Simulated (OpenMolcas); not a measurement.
# [C5H3CuN4]− ([Cu(CN)3(NCMe)]-) in OpenMolcas

Aim: the excited states of [C5H3CuN4]− ([Cu(CN)3(NCMe)]-).

Program for the calculation: OpenMolcas 26.06.

### 1 The molecule

[C5H3CuN4]−: 13 atoms, total charge -1, spin state doublet. SMILES: `CC#[N]->[Cu-]([C]#N)([C]#N)[C]#N`. Geometry: a GFN1-xTB relaxation, a rough one for these elements and not checked as a minimum.

Bond lengths: Cu1–C2 1.972 Å, C2–N3 1.159 Å, Cu1–C4 1.976 Å, C4–N5 1.156 Å, Cu1–C6 1.973 Å, C6–N7 1.159 Å, Cu1–N8 2.106 Å, N8–C9 1.150 Å, C9–C10 1.451 Å, C10–H11 1.091 Å, C10–H12 1.091 Å, C10–H13 1.091 Å. Some angles: Cu1–C2–N3 173.2°, C2–Cu1–C4 105.1°, C2–Cu1–C6 140.0°, C2–Cu1–N8 95.7°, C4–Cu1–C6 104.6°, C4–Cu1–N8 114.8°, C6–Cu1–N8 95.6°, Cu1–C4–N5 177.4°, Cu1–C6–N7 173.1°, Cu1–N8–C9 142.3°.

### 2 The run

step10.inp

```
&GATEWAY
Coord
13
angstrom
Cu       0.125210       1.568780       0.294510
C        2.071740       1.365230       0.540150
N        3.188560       1.115020       0.720970
C       -0.086420       3.184520      -0.823370
N       -0.228050       4.099250      -1.516120
C       -1.547910       1.458620       1.333810
N       -2.495770       1.262390       1.970400
N       -0.147670      -0.253220      -0.726340
C       -0.161580      -1.391780      -0.567110
C       -0.176880      -2.826210      -0.349960
H       -0.102920      -3.038270       0.718060
H        0.666560      -3.290940      -0.862520
H       -1.104870      -3.253380      -0.732470
Basis = ANO-RCC-VDZ
Group = NoSym
RICD
&SEWARD
&RASSCF
FileOrb = $CurrDir/step2.RasOrb
Spin = 2
Nactel = 14 0 0
Inactive = 38
Ras2 = 8
CIRoot = 8 8 1
OrbListing = Nothing
OrbAppear = Compact
&CASPT2
Multistate = all
```

On the command line:

```sh
$ export MOLCAS_MEM=1860
$ pymolcas step10.inp > step10.log
```

Output:

```text
--- Start Module: gateway ---

                                              &GATEWAY

                       available to each process: 1.9 GB of memory, 1 thread

++    Symmetry information:
      ---------------------

                    Character Table for C1

                             E
                    a        1  x, y, xy, Rz, z, xz, Ry, yz, Rx, I
--

++    Basis set information:
      ----------------------

      Basis set label: CU.ANO-RCC...5S4P2D.

      Electronic valence basis set:
      ------------------
      Associated Effective Charge  29.000000 au
      Associated Actual Charge     29.000000 au
      Nuclear Model: Point charge

      Shell  nPrim  nBasis  Cartesian Spherical Contaminant
         s      21       5        X
         p      15       4        X
         d      10       2                 X

      Basis set label: C.ANO-RCC...3S2P.

      Electronic valence basis set:
      ------------------
      Associated Effective Charge   6.000000 au
      Associated Actual Charge      6.000000 au
      Nuclear Model: Point charge

      Shell  nPrim  nBasis  Cartesian Spherical Contaminant
         s      14       3        X
         p       9       2        X

      Basis set label: N.ANO-RCC...3S2P.

[... 191 lines left out ...]
                  Atomic mean-field integrals
                  RI decomposed two-electron repulsion integrals stored Cholesky style
                   - acCD auxiliary basis
                   - CD Threshold:   1.00E-04

                   Integrals are discarded if absolute value <: 1.00E-14
                   Integral cutoff threshold is set to       <: 1.00E-16

            Nuclear Potential Energy            635.16186923 au

      Basis set specifications :
      Symmetry species         a
      Basis functions          114

--- Stop Module: seward /rc=_RC_ALL_IS_WELL_ ---
--- Module seward spent 3 seconds ---

--- Start Module: rasscf ---

                                              &RASSCF

                       available to each process: 1.9 GB of memory, 1 thread

 ******************** ERROR *********************
 ###############################################################################
 ###    ERROR: No such wave function.                                        ###
 ###############################################################################
 The following combined specifications are wrong.
 Nr of active electrons NACTEL=  14
 Nr of active orbitals     NAC=   8
 Spin degeneracy         ISPIN=   2
 There can be no such wave function.
 ************************************************
--- Stop Module: rasscf /rc=_RC_INPUT_ERROR_ ---

.####################.
.# User input error #.
.####################.

    Timing: Wall=6.27 User=5.52 System=0.64
```

Run time: 6.6 s. Hardware: 1 thread of Arm Neoverse V1, shared host; peak memory 0.16 GiB.

### 3 Reading the log

The program broke off before the end.

The log says `ERROR: No such wave function.`. What is wrong: wrong electron count.
